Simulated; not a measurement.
# Al2Si3: a trial structure relaxed, part 2 of 2

Where does Al2Si3 go from the start given, tetradymite type (R-3m, No. 166)?

DFT PBE, scalar-relativistic, plane waves, PAW. Earlier steps stand in the parts before.

### Step 4. Relaxing cell and atoms

input.yaml

```yaml
crystal:
  lattice:
    - [1.672163823, 0.9654242333, 8.7350098197]
    - [-1.672163823, 0.9654242333, 8.7350098197]
    - [0.0, -1.9308484667, 8.7350098197]
  atoms:
    - { symbol: Al, position: [0.4024615066, 0.4024615066, 0.4024615066] }
    - { symbol: Al, position: [0.5975384934, 0.5975384934, 0.5975384934] }
    - { symbol: Si, position: [0.0, 0.0, 0.0] }
    - { symbol: Si, position: [0.1945829712, 0.1945829712, 0.1945829712] }
    - { symbol: Si, position: [0.8054170288, 0.8054170288, 0.8054170288] }
basis:
  ecutwfc: 420
kpoints:
  mp_grid: { grid: [12, 12, 12] }
hamiltonian:
  xc: pbe
scf:
  occupations: { method: gaussian, width: 0.1 }
output:
  forces: true
  stress: true
  eigenvalues: true
relax:
  adjacent_minimum: "off"
  f_tol: 0.01
  max_steps: 80
  cell: { stress_tol: 0.05 }
```

The run is started by

```bash
dft run input.yaml --threads 1 --pin off --max-ram 2560MiB --backend cpu --events-out ev --progress --plain --runs-dir out
```

The program printed:

```text
Warning: RAYON_NUM_THREADS=1 ignored (pool sized by the plan → 1); use --threads N
basis.fft_grid_basis auto: the FFT boxes are laid along the combinations [[1, 0, -1], [0, 1, -1], [0, 0, 1]] of the cell's own vectors, 3.344, 3.344 and 8.946 Å long. The dense box has 24×24×60 points. Along the cell's own vectors, as sized, it would have 60×60×60, 6.25 times as many. Of the 12 symmetry operations that the crystal satisfies within crystal.symmetry.tolerance (time reversal apart; of a slab, those that keep its plane) the dense box along the cell's own vectors carries 12, and the one as laid loses 8 of those. basis.fft_grid_basis: typed keeps the cell's own vectors: state it where this run's energies or levels are differenced outside the engine with another run's, or held beside a run that keeps those vectors.
Engine: dft, aarch64-unknown-linux-gnu
Pseudopotentials: kind: paw
Pseudopotential: Al, paw, valence charge 3, recommended cutoff 420 eV (normal), Al.paw
Pseudopotential: Si, paw, valence charge 4, recommended cutoff 420 eV (normal), Si.paw
Functional definition: PBE
  parameter kappa = 0.804
  parameter beta = 0.06672455060314922
  exchange = pbe_x(kappa = kappa, mu = beta*pi^2/3)
  correlation = pbe_c(beta = beta)
Crystal: 5 atoms, lattice volume = 84.608 Å³
Basis set: ecut = 420 eV, 1667 PW (Γ), FFT grids on a1−a3, a2−a3, a3, exchange–correlation on 48×48×120 points (8 copies of the dense FFT grid, shifted against one another)
Bands: 14, of which v1, the nominal top of the filled ones, is band 9 counted from 1 (8 counted from 0)
Symmetry: 12 space group operations
Space group: R-3m (ITA 166), of the structure as read, at distance tolerance 4.4e-5 Å
k-points: 189 of 1728
Non-local potential: Al, projectors of the file, l = 0: 2, l = 1: 2, l = 2: 1
Non-local potential: Si, projectors of the file, l = 0: 2, l = 1: 2, l = 2: 2
PAW form: soft (Blöchl's): semilocal exchange-correlation on the pseudo side does not see the compensation charge
PAW one-centre angular grid: Al, 110 points (default); XC on 64 Gauss nodes
PAW one-centre angular grid: Si, 110 points (default); XC on 64 Gauss nodes
Initial density: superposition of atomic densities (neutral atoms: chi_scale 0, normalization atom), corrected by the library's trained network
Initial wavefunctions: pseudopotential atomic-orbital guess
Functional: x = pbe(κ = 0.804, μ = 0.2195149727645171), c = pbe(β = 0.06672455060314922)
SCF iter   1: F=—  HF=-2981.033380 eV  |F-HF|=—  |Δ(HF+E_count)|=         —  Δρ=1.95e-3  dr2=1.83e-2  ethr=1.77e-3  ⟨swp⟩=6.8  Hψ=18091  notcnv=0
preconditioner: auto → none  [metal: Δε(μ)=0.011 eV  Ē_g=7.181 eV  σ=0.100 eV  W_gap=0.06  n_scr=4 (ndim 8)  ℏωp=17.1 eV  f_vac=0.000  D(μ)=1.89/eV (n_scr^D=4)  sad-step TF]
SCF iter   2: F=—  HF=-2981.033313 eV  |F-HF|=—  |Δ(HF+E_count)|=   6.71e-5  Δρ=1.39e-3  dr2=1.17e-2  ethr=1.01e-4  ⟨swp⟩=1.0  Hψ=4170  notcnv=0
SCF iter   3: F=—  HF=-2981.032267 eV  |F-HF|=—  |Δ(HF+E_count)|=   1.05e-3  Δρ=3.81e-4  dr2=4.84e-4  ethr=6.52e-5  ⟨swp⟩=1.6  Hψ=2797  notcnv=0
SCF iter   4: F=—  HF=-2981.032207 eV  |F-HF|=—  |Δ(HF+E_count)|=   6.03e-5  Δρ=1.29e-4  dr2=3.87e-5  ethr=2.69e-6  ⟨swp⟩=2.4  Hψ=3645  notcnv=0
SCF iter   5: F=—  HF=-2981.032192 eV  |F-HF|=—  |Δ(HF+E_count)|=   1.51e-5  Δρ=3.61e-5  dr2=6.84e-7  ethr=2.15e-7  ⟨swp⟩=2.4  Hψ=3805  notcnv=0
SCF iter   6: F=-2981.032193 eV  HF=-2981.032192 eV  |F-HF|=2.87e-8  |Δ(HF+E_count)|=   6.72e-7  Δρ=1.07e-5  dr2=7.30e-8  ethr=5.56e-10  ⟨swp⟩=6.9  Hψ=14433  notcnv=0
SCF 1 converged in 6 iterations: F = -2981.032193 eV  dr2 = 7.30e-8
relax step   1: F+E_penalty+E_count = -2981.03219252 eV  Δ(F+E_penalty+E_count) = +0.000e0 eV  max|allowed force component| = 1.200e-1 eV/Å  Δτ_max = 0.0000 Å  P = +0.633 GPa  Ω = 84.608 Å³  (6 SCF iters, dr2 threshold 1.00e-7 eV, accepted)
Crystal: 5 atoms, lattice volume = 86.221 Å³
Basis set: ecut = 420 eV, 1709 PW (Γ), FFT grids on a1−a3, a2−a3, a3, exchange–correlation on 48×48×120 points (8 copies of the dense FFT grid, shifted against one another)
Initial density: handed on by an earlier stage of this run
Initial wavefunctions: those handed on with the density
iter 1 solved again at ethr=5.62e-5 eV; its pass at ethr=3.10e-3 eV (dr2=1.01e-2 eV) is discarded
SCF iter   1: F=—  HF=-2981.069753 eV  |F-HF|=—  |Δ(HF+E_count)|=         —  Δρ=2.35e-3  dr2=9.99e-3  ethr=5.62e-5  ⟨swp⟩=1.0  Hψ=19450  notcnv=0
preconditioner: auto → none  [metal: Δε(μ)=0.004 eV  Ē_g=7.107 eV  σ=0.100 eV  W_gap=0.02  n_scr=4 (ndim 8)  ℏωp=17.0 eV  f_vac=0.000  D(μ)=2.15/eV (n_scr^D=4)]
SCF iter   2: F=—  HF=-2981.069132 eV  |F-HF|=—  |Δ(HF+E_count)|=   6.21e-4  Δρ=1.11e-3  dr2=1.54e-3  ethr=5.55e-5  ⟨swp⟩=1.7  Hψ=3035  notcnv=0
SCF iter   3: F=—  HF=-2981.069132 eV  |F-HF|=—  |Δ(HF+E_count)|=   4.78e-7  Δρ=5.50e-4  dr2=3.90e-4  ethr=8.58e-6  ⟨swp⟩=1.6  Hψ=2961  notcnv=0
SCF iter   4: F=—  HF=-2981.069108 eV  |F-HF|=—  |Δ(HF+E_count)|=   2.33e-5  Δρ=5.41e-5  dr2=6.71e-6  ethr=2.17e-6  ⟨swp⟩=1.0  Hψ=2657  notcnv=0
iter 5 did not close the SCF: its close was put off for the readings that it lacked (scf_convergence_deferred on its scf_iter line)
SCF iter   5: F=-2981.069107 eV  HF=-2981.069107 eV  |F-HF|=9.44e-8  |Δ(HF+E_count)|=   8.89e-7  Δρ=1.50e-5  dr2=2.47e-7  ethr=3.73e-8  ⟨swp⟩=2.5  Hψ=3879  notcnv=0
SCF iter   6: F=-2981.069107 eV  HF=-2981.069107 eV  |F-HF|=2.32e-9  |Δ(HF+E_count)|=   6.01e-9  Δρ=3.22e-6  dr2=5.76e-9  ethr=1.37e-9  ⟨swp⟩=2.6  Hψ=9732  notcnv=0
SCF 2 converged in 6 iterations: F = -2981.069107 eV  dr2 = 5.76e-9
relax step   2: F+E_penalty+E_count = -2981.06910737 eV  Δ(F+E_penalty+E_count) = -3.691e-2 eV  max|allowed force component| = 9.844e-2 eV/Å  Δτ_max = 0.0117 Å  P = -0.009 GPa  Ω = 86.221 Å³  energy of the carried Pulay correction = -3.740e-4 eV  (6 SCF iters, dr2 threshold 5.00e-7 eV, accepted)
Crystal: 5 atoms, lattice volume = 86.503 Å³
iter 1 solved again at ethr=7.00e-5 eV; its pass at ethr=3.10e-3 eV (dr2=1.26e-2 eV) is discarded
SCF iter   1: F=—  HF=-2981.074601 eV  |F-HF|=—  |Δ(HF+E_count)|=         —  Δρ=1.45e-3  dr2=1.26e-2  ethr=7.00e-5  ⟨swp⟩=1.0  Hψ=17241  notcnv=0
preconditioner: auto → none  [metal: Δε(μ)=0.007 eV  Ē_g=7.099 eV  σ=0.100 eV  W_gap=0.04  n_scr=4 (ndim 8)  ℏωp=16.9 eV  f_vac=0.000  D(μ)=2.46/eV (n_scr^D=18)]
SCF iter   2: F=—  HF=-2981.073257 eV  |F-HF|=—  |Δ(HF+E_count)|=   1.34e-3  Δρ=4.97e-4  dr2=1.14e-3  ethr=7.00e-5  ⟨swp⟩=1.8  Hψ=3086  notcnv=0
SCF iter   3: F=—  HF=-2981.073140 eV  |F-HF|=—  |Δ(HF+E_count)|=   1.17e-4  Δρ=2.62e-4  dr2=7.60e-5  ethr=6.34e-6  ⟨swp⟩=1.2  Hψ=2811  notcnv=0
SCF iter   4: F=—  HF=-2981.073138 eV  |F-HF|=—  |Δ(HF+E_count)|=   1.71e-6  Δρ=7.49e-5  dr2=7.04e-6  ethr=4.22e-7  ⟨swp⟩=1.9  Hψ=3546  notcnv=0
iter 5 did not close the SCF: its close was put off for the readings that it lacked (scf_convergence_deferred on its scf_iter line)
SCF iter   5: F=-2981.073137 eV  HF=-2981.073137 eV  |F-HF|=4.94e-8  |Δ(HF+E_count)|=   8.52e-7  Δρ=1.76e-5  dr2=1.68e-7  ethr=3.91e-8  ⟨swp⟩=2.6  Hψ=4153  notcnv=0
SCF iter   6: F=-2981.073137 eV  HF=-2981.073137 eV  |F-HF|=1.86e-9  |Δ(HF+E_count)|=   6.97e-8  Δρ=1.56e-6  dr2=3.95e-9  ethr=9.33e-10  ⟨swp⟩=2.2  Hψ=9733  notcnv=0
SCF 3 converged in 6 iterations: F = -2981.073137 eV  dr2 = 3.95e-9
relax step   3: F+E_penalty+E_count = -2981.07313716 eV  Δ(F+E_penalty+E_count) = -4.030e-3 eV  max|allowed force component| = 5.329e-2 eV/Å  Δτ_max = 0.0188 Å  P = -0.068 GPa  Ω = 86.503 Å³  energy of the carried Pulay correction = -4.387e-4 eV  (6 SCF iters, dr2 threshold 5.00e-7 eV, accepted)
[... from here on, the SCF cycles and remarks between the steps are left out ...]
relax step   4: F+E_penalty+E_count = -2981.07705886 eV  Δ(F+E_penalty+E_count) = -3.922e-3 eV  max|allowed force component| = 1.730e-2 eV/Å  Δτ_max = 0.0112 Å  P = +0.008 GPa  Ω = 86.890 Å³  energy of the carried Pulay correction = -5.271e-4 eV  (6 SCF iters, dr2 threshold 4.53e-7 eV, accepted)
relax step   5: F+E_penalty+E_count = -2981.09954662 eV  Δ(F+E_penalty+E_count) = -2.249e-2 eV  max|allowed force component| = 1.615e-1 eV/Å  Δτ_max = 0.0227 Å  P = -0.128 GPa  Ω = 87.768 Å³  energy of the carried Pulay correction = -7.262e-4 eV  (6 SCF iters, dr2 threshold 1.71e-7 eV, accepted)
relax step   6: F+E_penalty+E_count = -2981.16398531 eV  Δ(F+E_penalty+E_count) = -6.444e-2 eV  max|allowed force component| = 1.250e-1 eV/Å  Δτ_max = 0.0301 Å  P = -0.565 GPa  Ω = 88.564 Å³  energy of the carried Pulay correction = -9.049e-4 eV  (6 SCF iters, dr2 threshold 5.00e-7 eV, accepted)
relax step   7: F+E_penalty+E_count = -2981.16777202 eV  Δ(F+E_penalty+E_count) = -3.787e-3 eV  max|allowed force component| = 7.900e-2 eV/Å  Δτ_max = 0.0109 Å  P = +0.018 GPa  Ω = 87.945 Å³  energy of the carried Pulay correction = -7.661e-4 eV  (5 SCF iters, dr2 threshold 5.00e-7 eV, accepted)
relax step   8: F+E_penalty+E_count = -2981.10447606 eV  Δ(F+E_penalty+E_count) = +6.330e-2 eV  max|allowed force component| = 5.009e-2 eV/Å  Δτ_max = 0.0569 Å  P = -0.426 GPa  Ω = 88.283 Å³  energy of the carried Pulay correction = -8.420e-4 eV  (5 SCF iters, dr2 threshold 5.00e-7 eV, rejected (line search))
relax step   9: F+E_penalty+E_count = -2981.17194916 eV  Δ(F+E_penalty+E_count) = -4.177e-3 eV  max|allowed force component| = 1.604e-2 eV/Å  Δτ_max = 0.0244 Å  P = -0.044 GPa  Ω = 88.068 Å³  energy of the carried Pulay correction = -7.937e-4 eV  (8 SCF iters, accepted)
relax step  10: F+E_penalty+E_count = -2981.17221911 eV  Δ(F+E_penalty+E_count) = -2.699e-4 eV  max|allowed force component| = 6.075e-3 eV/Å  Δτ_max = 0.0044 Å  P = -0.010 GPa  Ω = 88.041 Å³  energy of the carried Pulay correction = -7.877e-4 eV  (4 SCF iters, dr2 threshold 4.41e-8 eV, accepted)
relax step  11: F+E_penalty+E_count = -2981.18115165 eV  Δ(F+E_penalty+E_count) = -8.933e-3 eV  max|allowed force component| = 6.779e-3 eV/Å  Δτ_max = 0.0000 Å  P = +0.095 GPa  Ω = 88.041 Å³  stress off target by 1.60e-1 GPa  SCF on the basis re-selected at this cell (its energy is not comparable with the rows above)  (5 SCF iters)
relax step  12: F+E_penalty+E_count = -2981.18129996 eV  Δ(F+E_penalty+E_count) = -1.483e-4 eV  max|allowed force component| = 6.867e-3 eV/Å  Δτ_max = 0.0015 Å  P = -0.012 GPa  Ω = 88.157 Å³  energy of the carried Pulay correction = -2.112e-5 eV  (3 SCF iters, dr2 threshold 6.38e-8 eV, accepted)
iter 1 solved again at ethr=2.10e-7 eV; its pass at ethr=3.10e-3 eV (dr2=3.77e-5 eV) is discarded
SCF iter   1: F=—  HF=-2981.181360 eV  |F-HF|=—  |Δ(HF+E_count)|=         —  Δρ=6.05e-6  dr2=4.08e-8  ethr=2.10e-7  ⟨swp⟩=3.1  Hψ=25432  notcnv=0
preconditioner: auto → Kerker (q_TF=auto, 2.094 Å⁻¹)  [metal: Δε(μ)=0.005 eV  Ē_g=7.063 eV  σ=0.100 eV  W_gap=0.03  n_scr=16 (ndim 8)  ℏωp=16.8 eV  f_vac=0.000  D(μ)=1.84/eV (n_scr^D=4)]
SCF iter   2: F=—  HF=-2981.181321 eV  |F-HF|=—  |Δ(HF+E_count)|=   3.83e-5  Δρ=3.83e-6  dr2=1.56e-8  ethr=2.26e-10  ⟨swp⟩=2.0  Hψ=4350  notcnv=0
SCF iter   3: F=—  HF=-2981.181321 eV  |F-HF|=—  |Δ(HF+E_count)|=   2.28e-9  Δρ=9.49e-7  dr2=1.44e-9  ethr=8.67e-11  ⟨swp⟩=2.0  Hψ=4060  notcnv=0
SCF iter   4: F=—  HF=-2981.181321 eV  |F-HF|=—  |Δ(HF+E_count)|=  3.82e-11  Δρ=3.41e-7  dr2=1.09e-10  ethr=8.01e-12  ⟨swp⟩=2.1  Hψ=4154  notcnv=0
SCF iter   5: F=-2981.181321 eV  HF=-2981.181321 eV  |F-HF|=9.09e-13  |Δ(HF+E_count)|=  1.64e-11  Δρ=6.46e-8  dr2=4.55e-12  ethr=1.00e-12  ⟨swp⟩=4.5  Hψ=9822  notcnv=0
SCF 13 converged in 5 iterations: F = -2981.181321 eV  dr2 = 4.55e-12
relax step  13: F+E_penalty+E_count = -2981.18132139 eV  Δ(F+E_penalty+E_count) = -2.143e-5 eV  max|allowed force component| = 6.895e-3 eV/Å  Δτ_max = 0.0000 Å  P = -0.012 GPa  Ω = 88.157 Å³  stress off target by 1.87e-2 GPa  SCF on the basis re-selected at this cell (its energy is not comparable with the rows above)  (5 SCF iters)
basis re-selected at this cell: Δ(F+E_penalty+E_count) = -2.143e-5 eV, ΔP = +0.000 GPa vs the last step (what re-selecting the basis moved, of the pressure what is left beyond the Pulay correction that the steps carried, after the strain that the cell walked since its last selection, with what the two solves' SCF thresholds leave and, on support functions, any second-order correction that the steps lacked; it is no measure of the basis error at this ecutwfc). This SCF's stress stands 1.87e-2 GPa from its target on what of the cell is left free (relax.cell.stress_tol is 5.00e-2 GPa) and its largest allowed force component is 6.89e-3 eV/Å (relax.f_tol is 1.00e-2 eV/Å): within both
SCF converged after 5 iterations
Free energy (F): -2981.181321 eV
Harris-Foulkes:  -2981.181321 eV  (|F-HF|=9.09e-13)
Internal energy: -2981.172122 eV  (E = F + TS)
E sigma→0 (E₀):  -2981.176722 eV
Entropy (-TS):   -0.009199 eV (-1.840 meV/atom)
Fermi energy:    7.329230 eV
--- Per-component energies (eV) ---
  E_band       = 48.185111
  E_kinetic    = 163.575700
  E_local      = -33.125467  (includes V_loc(G=0)·N_el)
  E_nonlocal   = 98.673465
  E_hartree    = 15.076487
  E_xc         = -244.293661
  E_vxc        = -197.193832  (∫ρ·V_xc dr)
  E_paw        = -2472.110365  (= ΣΔE_a)
  E_vpaw       = -13.897747  (= ΣTr[D̂ρ^β])
  E_aug_tail   = 0.000016  (compensation charges beyond the density's cutoff)
  E_ewald      = -508.968297
  E_smearing   = -0.009199  (= −TS)
  E_closure    = 0.000000  (closes the sum)
  Σ components = -2981.181321   (vs F -2981.181321, Δ=0.00e0)
--- Forces (eV/Å), atoms counted from 1 ---
  atom   1  Al    -0.00000000     0.00000000    -0.00061167
  atom   2  Al     0.00000000    -0.00000000     0.00061167
  atom   3  Si     0.00000000     0.00000000     0.00000000
  atom   4  Si    -0.00000000     0.00000000    -0.00689450
  atom   5  Si     0.00000000    -0.00000000     0.00689450
  max |Σ_I F_I| component: 4.19e-18 eV/Å
--- Stress (GPa, compression-positive) ---
       -0.008524      -0.000000       0.000000
       -0.000000      -0.008524       0.000000
        0.000000       0.000000      -0.018680
  P = ⅓ Tr σ = -0.0119 GPa (-0.119 kbar)
--- Band table (eV; the first three rows and the last of 189) ---
  k-point 0: bands = ["-4.6406", "-2.5887", "-0.8426", "5.3027", "5.6250", "7.3554", "7.3554", "8.5842", "8.5842", "9.6471", "9.6471", "10.7126", "10.7628", "10.7628"]
  k-point 1: bands = ["-4.5434", "-2.5049", "-0.7358", "5.1861", "5.7992", "6.5646", "7.0390", "7.8660", "8.3352", "9.1634", "9.8115", "10.4141", "11.3457", "11.3754"]
  k-point 2: bands = ["-4.2526", "-2.2547", "-0.4181", "4.5335", "5.6287", "6.0587", "6.4721", "6.5996", "7.7340", "8.1980", "9.6181", "10.2826", "11.1320", "12.3802"]
  k-point 188: bands = ["-4.4149", "-3.3671", "1.2231", "1.7290", "7.3240", "7.3240", "8.7073", "8.7073", "8.8886", "9.3408", "9.3408", "10.5562", "11.9545", "11.9545"]
--- Relaxed structure (11 steps of the walk, 10 accepted, 2 SCFs on fresh bases) ---
  F+E_penalty+E_count = -2981.18132139 eV   max|allowed force component| = 6.895e-3 eV/Å   (the final SCF, on the basis selected at the relaxed cell)
  cell:  # Å, volume = 88.1570 Å³
    - [1.8394963746855517, 1.0620337270836921, 7.520874166611449]
    - [-1.8394963746855517, 1.0620337270836921, 7.520874166611449]
    - [7.692466210106416e-33, -2.1240674542104356, 7.520874166605369]
  atoms:
    - { symbol: Al, position: [0.3976404221920512, 0.3976404221920512, 0.39764042219205115] }
    - { symbol: Al, position: [0.6023595778079489, 0.6023595778079489, 0.6023595778079488] }
    - { symbol: Si, position: [1.4894575207371108e-20, 1.4894575207371304e-20, 1.4894575207925162e-20] }
    - { symbol: Si, position: [0.19203173314338473, 0.19203173314338473, 0.19203173314338468] }
    - { symbol: Si, position: [0.8079682668566152, 0.8079682668566152, 0.8079682668566149] }
```

It took 3 min on 1 thread of Arm Neoverse V1, shared host; peak memory 0.5 GiB.

Relaxation path:

```
step  E - E(step 1) (eV/cell)  largest force component (eV/Å)  pressure (GPa)  volume (Å³)
   1                   0.0000                          0.1200            0.63        84.61
   2                  -0.0369                          0.0984           -0.01        86.22
   3                  -0.0409                          0.0533           -0.07        86.50
   4                  -0.0449                          0.0173            0.01        86.89
   5                  -0.0674                          0.1615           -0.13        87.77
   6                  -0.1318                          0.1250           -0.57        88.56
   7                  -0.1356                          0.0790            0.02        87.95
   8                  -0.0723                          0.0501           -0.43        88.28
   9                  -0.1398                          0.0160           -0.04        88.07
  10                  -0.1400                          0.0061           -0.01        88.04
  11                  -0.1490                          0.0068            0.10        88.04
  12                  -0.1491                          0.0069           -0.01        88.16
  13                  -0.1491                          0.0069           -0.01        88.16
```

Step 1 is the start. Steps 11, 13 each repeat the geometry before them on a plane-wave basis chosen anew, so the energy can jump there without any move. Step 8 was tried and not accepted.

Lengths and angles in the start's conventional setting:

|  | before | after | change |
| --- | --- | --- | --- |
| a (Å) | 3.344 | 3.679 | +10.0 % |
| b (Å) | 3.344 | 3.679 | +10.0 % |
| c (Å) | 26.205 | 22.563 | -13.9 % |
| volume (Å³/atom) | 16.92 | 17.63 | +4.2 % |
| shortest distance (Å) | 2.423 | 2.413 | -0.4 % |
| space group (0.01 Å) | R-3m | R-3m | same |

Forces and stress were held to the start's 12 operations: a distortion of lower symmetry was not tested.

### Step 5. Results

What follows sums up all 2 parts. Changes of volume or cell count from the first structure of part 1.

Formation energies count from the elements, computed with the same settings in runs not shown here.

```
                          quantity                                                                        value
               cell (conventional)  a = 3.679 Å, b = 3.679 Å, c = 22.563 Å, α = 90.00°, β = 90.00°, γ = 120.00°
                       space group                                                               R-3m (No. 166)
                            volume                                                                17.63 Å³/atom
                   gap on the mesh                                                                 none (metal)
formation energy from the elements                                                               +0.252 eV/atom
```

**Reading.** The space group stayed R-3m, and from the first guess the volume went from 15.16 to 17.63 Å³/atom. The formation energy of +0.25 eV/atom is positive, so the elements lie lower than this structure; another structure of the compound can lie lower.
